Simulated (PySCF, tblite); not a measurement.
# C10H15N: excited states

What do calculations give for the excited states of C10H15N (`CN(C)C1=CC=CC12CCC2`)?

Programs: tblite 0.8.0 and PySCF 2.14.0, with routines of our own; each step states its level. All values are computed. Atoms count from 0.

### Step 1. The system as given

26 atoms, charge 0, multiplicity 1; geometry from: force field or distance geometry start.

### Step 2. Optimising the geometry with GFN2-xTB

What the job is given:

```
{"job": {"kind": "relax", "xc": "GFN2-xTB", "basis": "xTB"}, "charge": 0, "multiplicity": 1}
C      2.186900    -1.130900     0.585100
N      1.672600     0.077200    -0.058800
C      2.537400     0.775500    -1.016000
C      0.388300     0.628600     0.204300
C      0.255400     1.876700     0.674900
C     -1.160500     2.194100     0.850500
C     -1.905600     1.158000     0.518000
C     -0.944300     0.079000     0.091800
C     -1.338700    -0.516800    -1.239100
C     -2.198900    -1.491500    -0.415400
C     -1.231700    -1.244900     0.742400
H      1.826500    -1.269800     1.628500
H      3.301200    -1.107700     0.561400
H      1.890400    -2.064100     0.035700
H      1.833600     1.204000    -1.772400
H      3.038900     1.646900    -0.501700
H      3.267100     0.088100    -1.444000
H      1.072400     2.553100     0.867400
H     -1.499600     3.163300     1.220600
H     -2.989900     1.070100     0.553400
H     -2.017000     0.091200    -1.861200
H     -0.537800    -1.078600    -1.711900
H     -2.103900    -2.504300    -0.800900
H     -3.187300    -1.113500    -0.150900
H     -1.759500    -1.096000     1.709000
H     -0.417400    -1.965000     0.742500
```

Run with:

```console
$ OMP_NUM_THREADS=1 python excited_run.py task.json out
```

This one command runs all jobs of the session in turn.

Standard output:

```text
step      E/eV     max force
  0    -867.93321    2.751
  1    -868.25039    1.494
  2    -868.44327    0.964
  3    -868.58613    0.851
  4    -868.67259    0.596
  5    -868.73132    0.429
  6    -868.75519    0.335
  7    -868.77172    0.271
  8    -868.78436    0.190
  9    -868.79510    0.189
 10    -868.80571    0.219
 11    -868.81834    0.287
 12    -868.83230    0.285
 13    -868.84672    0.321
 14    -868.86098    0.282
 15    -868.87438    0.245
 16    -868.88553    0.186
 17    -868.89416    0.180
 18    -868.90159    0.193
 19    -868.90948    0.239
 20    -868.91806    0.197
 21    -868.92592    0.197
 22    -868.93180    0.145
 23    -868.93597    0.126
 24    -868.93956    0.143
 25    -868.94394    0.158
 26    -868.94996    0.207
 27    -868.95688    0.190
 28    -868.96277    0.182
 29    -868.96700    0.118
 30    -868.96992    0.114
 31    -868.97224    0.102
 32    -868.97440    0.101
 33    -868.97635    0.085
 34    -868.97832    0.104
 35    -868.98033    0.103
 36    -868.98213    0.092
 37    -868.98370    0.088
 38    -868.98539    0.096
 39    -868.98760    0.115
 40    -868.99036    0.141
 41    -868.99324    0.151
 42    -868.99582    0.106
 43    -868.99809    0.112
 44    -869.00026    0.107
 45    -869.00196    0.119
 46    -869.00304    0.079
 47    -869.00398    0.063
 48    -869.00496    0.072
 49    -869.00589    0.076
 50    -869.00661    0.061
 51    -869.00710    0.037
 52    -869.00742    0.031
 53    -869.00764    0.033
 54    -869.00781    0.030
 55    -869.00798    0.026
 56    -869.00821    0.035
 57    -869.00847    0.040
 58    -869.00873    0.038
 59    -869.00897    0.038
 60    -869.00916    0.036
 61    -869.00932    0.025
 62    -869.00948    0.025
 63    -869.00965    0.025
 64    -869.00985    0.035
 65    -869.01007    0.033
 66    -869.01029    0.035
 67    -869.01052    0.043
 68    -869.01081    0.048
 69    -869.01114    0.041
 70    -869.01146    0.039
 71    -869.01174    0.045
 72    -869.01202    0.044
 73    -869.01235    0.043
 74    -869.01278    0.051
 75    -869.01331    0.055
 76    -869.01389    0.048
 77    -869.01454    0.065
 78    -869.01535    0.065
 79    -869.01636    0.071
 80    -869.01755    0.082
 81    -869.01875    0.091
 82    -869.01995    0.092
 83    -869.02097    0.096
 84    -869.02198    0.092
 85    -869.02297    0.066
 86    -869.02412    0.056
 87    -869.02456    0.055
 88    -869.02532    0.055
 89    -869.02585    0.050
 90    -869.02644    0.043
 91    -869.02692    0.061
 92    -869.02733    0.061
 93    -869.02789    0.052
 94    -869.02885    0.056
 95    -869.02966    0.054
 96    -869.03044    0.067
 97    -869.03120    0.065
 98    -869.03236    0.071
 99    -869.03441    0.106
100    -869.03277    0.258
101    -869.03912    0.110
102    -869.04233    0.120
103    -869.04821    0.331
104    -869.05528    0.165
105    -869.06351    0.188
106    -869.06322    0.360
107    -869.07527    0.202
108    -869.07988    0.182
109    -869.08728    0.185
110    -869.09145    0.206
111    -869.09826    0.223
112    -869.10087    0.389
113    -869.10742    0.105
114    -869.10962    0.088
115    -869.11224    0.115
116    -869.11351    0.093
117    -869.11515    0.057
118    -869.11598    0.066
119    -869.11687    0.065
120    -869.11773    0.072
121    -869.11873    0.084
122    -869.11958    0.054
123    -869.12019    0.060
124    -869.12064    0.074
125    -869.12119    0.070
126    -869.12195    0.059
127    -869.12288    0.056
128    -869.12383    0.075
129    -869.12475    0.096
130    -869.12567    0.094
131    -869.12664    0.085
132    -869.12779    0.067
133    -869.12917    0.069
134    -869.12995    0.067
135    -869.13083    0.064
136    -869.13159    0.066
137    -869.13224    0.047
138    -869.13266    0.047
139    -869.13294    0.026
140    -869.13317    0.027
141    -869.13338    0.032
142    -869.13357    0.025
143    -869.13369    0.018
144    -869.13377    0.023
145    -869.13385    0.024
146    -869.13392    0.019
147    -869.13401    0.019
148    -869.13409    0.018
149    -869.13416    0.017
150    -869.13422    0.015
151    -869.13429    0.017
152    -869.13437    0.018
153    -869.13446    0.017
154    -869.13455    0.015
155    -869.13463    0.016
156    -869.13470    0.017
157    -869.13479    0.016
158    -869.13487    0.015
159    -869.13494    0.017
160    -869.13500    0.018
161    -869.13507    0.019
162    -869.13515    0.018
163    -869.13520    0.016
164    -869.13525    0.013
165    -869.13528    0.013
166    -869.13531    0.014
167    -869.13535    0.014
168    -869.13539    0.013
169    -869.13544    0.014
170    -869.13549    0.014
171    -869.13554    0.012
172    -869.13558    0.013
173    -869.13563    0.013
174    -869.13568    0.012
175    -869.13573    0.011
176    -869.13576    0.010
```

Step by step: (not every step is listed)

```
step  energy from step 0 (eV)  largest force (eV/Å)
   0                   0.0000                2.7505
   1                  -0.3172                1.4943
   2                  -0.5101                0.9639
   3                  -0.6529                0.8511
   4                  -0.7394                0.5960
   5                  -0.7981                0.4295
   6                  -0.8220                0.3346
   7                  -0.8385                0.2711
   8                  -0.8511                0.1905
  24                  -1.0063                0.1429
  40                  -1.0571                0.1409
  56                  -1.0750                0.0349
  72                  -1.0788                0.0439
  88                  -1.0921                0.0546
 104                  -1.1221                0.1650
 120                  -1.1845                0.0721
 136                  -1.1984                0.0656
 152                  -1.2012                0.0180
 168                  -1.2022                0.0134
 171                  -1.2023                0.0122
 172                  -1.2024                0.0133
 173                  -1.2024                0.0130
 174                  -1.2025                0.0124
 175                  -1.2025                0.0112
 176                  -1.2025                0.0095
```

Distances of close pairs at the start and the end, largest changes first:

```
  bond  before (Å)  after (Å)  change (Å)
 C3–C7       1.446      1.513      +0.067
C7–C10       1.503      1.552      +0.049
 N1–C3       1.422      1.377      -0.045
C0–H13       1.123      1.084      -0.039
 C7–C8       1.511      1.549      +0.038
C2–H15       1.129      1.098      -0.031
C2–H14       1.119      1.089      -0.030
 N1–C2       1.467      1.444      -0.023
```

The end geometry stands in the next job.

### Step 3. Harmonic vibrations with GFN2-xTB

What the job is given:

```
{"job": {"kind": "ir", "xc": "GFN2-xTB", "basis": "xTB"}, "charge": 0, "multiplicity": 1}
C      1.752349    -1.290716    -0.120929
N      1.524927     0.113567    -0.365395
C      2.736020     0.898650    -0.409319
C      0.393336     0.755520     0.085656
C      0.280867     2.071691     0.391819
C     -1.105163     2.396055     0.622954
C     -1.856982     1.303988     0.454860
C     -0.984914     0.132555     0.115287
C     -1.431276    -0.685938    -1.121711
C     -1.831105    -1.857909    -0.214560
C     -1.287045    -1.102283     1.006129
H      2.104059    -1.484498     0.902407
H      2.518721    -1.645429    -0.813150
H      0.848663    -1.861902    -0.298493
H      2.542501     1.829193    -0.940788
H      3.121292     1.137384     0.590643
H      3.499941     0.341964    -0.951783
H      1.070335     2.796072     0.460718
H     -1.447609     3.381455     0.887502
H     -2.920268     1.207419     0.572655
H     -2.248713    -0.228658    -1.674945
H     -0.619992    -0.901464    -1.813218
H     -1.337189    -2.803922    -0.434851
H     -2.904175    -2.034161    -0.175094
H     -2.023771    -0.897070     1.780584
H     -0.415855    -1.548949     1.476295
```

Standard output:

```text
mode    cm-1     km/mol
  1      63.6      0.68
  2      97.5      0.23
  3     113.0      0.05
  4     156.7      6.71
  5     181.9      0.17
  6     226.9      3.49
  7     233.9      5.04
  8     282.5      1.68
  9     303.2      0.76
 10     340.1      4.79
 11     392.0      1.02
 12     428.5      1.50
 13     535.4      1.65
 14     552.1      0.66
 15     605.7      1.40
 16     630.7     16.15
 17     758.4     21.05
 18     767.5      5.76
 19     781.6      1.48
 20     792.3      0.68
 21     826.6      1.23
 22     835.0      0.60
 23     870.7      1.52
 24     914.6      1.84
 25     961.9      9.46
 26    1032.9      1.92
 27    1037.1      6.10
 28    1042.8      8.99
 29    1044.6      0.32
 30    1069.3     15.87
 31    1074.1      6.88
 32    1083.9      2.71
 33    1086.6      2.45
 34    1120.1     32.21
 35    1138.1     14.46
 36    1172.6      1.65
 37    1189.1      0.03
 38    1195.2      0.31
 39    1210.7      1.18
 40    1237.4      0.13
 41    1248.3      6.73
 42    1259.8      2.74
 43    1260.8      0.13
 44    1274.3      3.62
 45    1341.0     16.41
 46    1368.8     56.65
 47    1409.2      1.52
 48    1424.1      1.35
 49    1465.2      3.80
 50    1478.4      0.43
 51    1480.2      4.82
 52    1493.3      0.86
 53    1496.0      5.09
 54    1501.4      2.37
 55    1509.4      2.99
 56    1582.3    292.90
 57    1639.0     59.66
 58    2873.7     68.18
 59    2892.7     80.08
 60    2983.0     11.82
 61    2983.7     48.67
 62    3004.9     18.52
 63    3006.2     55.87
 64    3007.8     27.69
 65    3016.7     21.86
 66    3019.7     68.63
 67    3020.5     36.62
 68    3035.0     43.82
 69    3090.5      6.75
 70    3113.2     39.49
 71    3136.9     76.06
 72    3143.8     47.43
```

The strongest bands and the atoms that carry them (share of the mass-weighted mode):

```
cm⁻¹  km/mol                               atoms
1369    56.6                    C3 32 %, N1 29 %
1582   292.9  C3 36 %, C6 22 %, C5 18 %, C4 13 %
1639    59.7  C5 29 %, C6 25 %, C3 22 %, C4 16 %
2874    68.2                            H11 91 %
2893    80.1                            H15 91 %
3006    55.9                            H16 90 %
3020    68.6        H23 49 %, H21 31 %, H24 12 %
3137    76.1                  H19 69 %, H17 18 %
```

### Step 4. Excited states: TDA wB97X-D/def2-SVP

Settings changed since step 3:

```diff
@@ -1,2 +1,2 @@
-{"job": {"kind": "ir", "xc": "GFN2-xTB", "basis": "xTB"}, "charge": 0, "multiplicity": 1}
+{"job": {"kind": "states", "xc": "wB97X-D", "basis": "def2-SVP", "tda": true, "soc": true, "nstates": 6, "ntriplets": 4, "nquad": 4}, "charge": 0, "multiplicity": 1}
 C      1.752349    -1.290716    -0.120929
```

Method: TDA wB97X-D/def2-SVP excited states, vertical, gas phase, spin-orbit mean-field couplings.

Standard output:

```text
coarse grid: 21224 points
cycle   1  E = -444.1841712696  dE =  2.266e+00  |g| = 3.700e-01  |ddm| = 5.614e+00
cycle   2  E = -444.2085569112  dE = -2.439e-02  |g| = 2.803e-01  |ddm| = 9.060e-01
cycle   3  E = -444.2271551001  dE = -1.860e-02  |g| = 6.960e-02  |ddm| = 3.904e-01
cycle   4  E = -444.2282279998  dE = -1.073e-03  |g| = 3.538e-02  |ddm| = 1.175e-01
cycle   5  E = -444.2285255746  dE = -2.976e-04  |g| = 4.560e-03  |ddm| = 4.870e-02
cycle   6  E = -444.2285344131  dE = -8.838e-06  |g| = 2.188e-03  |ddm| = 1.184e-02
final grid: 203656 points
cycle   7  E = -444.3010076012  dE = -1.724e-04  |g| = 5.766e-03  |ddm| = 6.978e-02
cycle   8  E = -444.3010105305  dE = -2.929e-06  |g| = 5.512e-03  |ddm| = 1.637e-02
cycle   9  E = -444.3010170499  dE = -6.519e-06  |g| = 8.672e-04  |ddm| = 5.895e-03
cycle  10  E = -444.3010172749  dE = -2.250e-07  |g| = 4.952e-04  |ddm| = 2.386e-03
cycle  11  E = -444.3010173438  dE = -6.891e-08  |g| = 8.452e-05  |ddm| = 8.601e-04
cycle  12  E = -444.3010173509  dE = -7.046e-09  |g| = 5.779e-05  |ddm| = 3.645e-04
cycle  13  E = -444.3010173529  dE = -2.077e-09  |g| = 1.728e-05  |ddm| = 2.168e-04
cycle  14  E = -444.3010173532  dE = -2.308e-10  |g| = 6.044e-06  |ddm| = 6.640e-05
converged SCF energy = -444.3010173532

Singlet excitations
state   eV       nm        f     d(h-e)  d(exc)  Lambda  PR(NTO)  |dmu|/D   mu/D   main configurations
  1   4.5128   274.7   0.21621   0.645   2.923   0.766   1.068    2.077    3.307   H->L 0.96
  2   6.3215   196.1   0.01557   1.545   3.861   0.338   1.068    5.520    3.586   H->L+1 0.86
  3   6.7661   183.2   0.00327   0.863   3.506   0.502   1.737    3.055    3.822   H->L+2 0.41, H-1->L 0.20, H->L+4 0.15
  4   6.8915   179.9   0.03035   1.239   3.558   0.520   1.831    4.330    4.624   H->L+2 0.40, H-1->L 0.30, H->L+4 0.14
  5   7.1241   174.0   0.01091   0.669   3.887   0.409   1.055                     H->L+3 0.48, H->L+5 0.23, H->L+4 0.13
  6   7.1948   172.3   0.00437   0.793   3.720   0.467   1.222                     H->L+3 0.32, H->L+5 0.27, H->L+4 0.19

Triplet excitations (Tamm-Dancoff)
state   eV     d(h-e)  d(exc)  Lambda  PR(NTO)   main configurations
  1   2.6927   0.307   2.619   0.763   1.048   H->L 0.93
  2   4.9074   0.129   2.312   0.662   2.004   H-1->L 0.39, H->L+4 0.26, H->L+5 0.11
  3   6.2251   0.347   3.440   0.539   1.923   H->L+1 0.40, H-1->L 0.35
  4   6.3637   0.381   3.458   0.535   1.945   H->L+1 0.36, H-2->L 0.19, H-1->L 0.17
S1 - T1 = 1.8201 eV

Spin-orbit couplings |<S|Hso|T>| (cm-1)
             T1       T2       T3       T4
S0        0.574    0.576    1.712    3.101
S1        0.120    0.174    0.900    1.044
S2        0.408    0.368    0.145    0.173
S3        2.036    0.229    0.236    0.625
S4        1.828    0.308    0.563    0.117
S5        1.314    1.458    0.897    0.506
S6        1.531    0.577    0.388    0.117
T1 sublevels (cm-1): 0.000 0.000 0.000   radiative rates (1/s): 0.0721 0.154 0.00211
```

Wall time 1.7 min (1 thread of Arm Neoverse V2, shared host); peak memory 1.1 GiB.

From this job:

```
  quantity    value
S1 less T1  1.82 eV
```

The fields below are evaluated on a grid from the run's orbitals.

Frontier orbitals at wB97X-D/def2-SVP, with the share of their density that lies nearest to each atom:

```
orbital  energy (eV)                                   lies on
   HOMO        -6.59  C4, C6 about 21 % each; N1 21 %; C3 12 %
   LUMO         1.76   C3, C6 about 19 % each; C5 14 %; C4 9 %
```

ELF in a plane through or near 16 of the atoms.

Values, 10 rows by 14 columns:
```
0.00 0.00 0.00 0.00 0.00 0.00 0.00 0.00 0.00 0.00 0.00 0.00 0.00 0.00
0.00 0.00 0.00 0.00 0.00 0.00 0.01 0.59 0.15 0.00 0.00 0.00 0.00 0.00
0.00 0.00 0.00 0.00 0.17 0.05 0.10 1.00 0.84 0.01 0.01 0.00 0.00 0.00
0.00 0.00 0.00 0.01 0.97 0.99 0.46 0.14 0.82 0.90 0.99 0.44 0.00 0.00
0.00 0.00 0.03 0.49 0.29 0.18 0.41 0.68 0.86 0.32 0.08 0.00 0.00 0.00
0.00 0.00 0.19 0.73 0.69 0.29 0.54 0.37 0.45 0.31 0.48 0.89 0.04 0.00
0.00 0.00 0.35 0.17 0.32 0.33 0.86 0.65 0.18 0.62 0.74 0.97 0.10 0.00
0.00 0.00 0.00 0.07 0.97 0.88 0.32 0.40 0.30 0.99 0.73 0.01 0.00 0.00
0.00 0.00 0.00 0.00 0.00 0.00 0.00 0.00 0.00 0.00 0.00 0.00 0.00 0.00
0.00 0.00 0.00 0.00 0.00 0.00 0.00 0.00 0.00 0.00 0.00 0.00 0.00 0.00
```
The map spans 12.2 Å across and 12.7 Å up, centred on the molecule. Atoms in the plane (x, y in Å): C0 (-1.3, -1.7), N1 (-1.5, -0.4), C2 (-2.9, 0.0), C3 (-0.6, 0.6), C4 (-0.9, 1.9), C5 (0.4, 2.7), C6 (1.4, 1.8), C7 (0.9, 0.4), C9 (2.3, -1.3), H12 (-2.0, -2.4), H13 (-0.3, -2.0), H17 (-1.8, 2.4), H18 (0.4, 3.8), H19 (2.5, 2.1), H22 (2.1, -2.3), H23 (3.4, -1.1).

On the surface of density 0.002 e/bohr³ the electrostatic potential runs from -1.10 V near C5 to 0.80 V near H12.

### Step 5. Outcome

| quantity | value |
| --- | --- |
| strongest single infrared mode (GFN2-xTB) | 1582 cm⁻¹, 293 km/mol |
| zero-point energy (GFN2-xTB) | 141.5 kcal/mol |
| S1 less T1 (step 4, TDA wB97X-D/def2-SVP) | 1.82 eV |
| potential on the surface of density 0.002 e/bohr³, 1st and 99th percentile | -1.10 V and 0.80 V |

All 72 modes are real, so the xTB geometry is a minimum. The strongest single mode, at 1582 cm⁻¹, is spread over several atoms, C3, C6, C5, C4 among them. GFN2-xTB is a fitted tight-binding method: band positions and strengths are rough. Its intensities can rank the bands wrongly. In step 4, the number of triplets below S1 is 1, and the largest singlet-triplet spin-orbit coupling is S0–T4, 3.10 cm⁻¹.
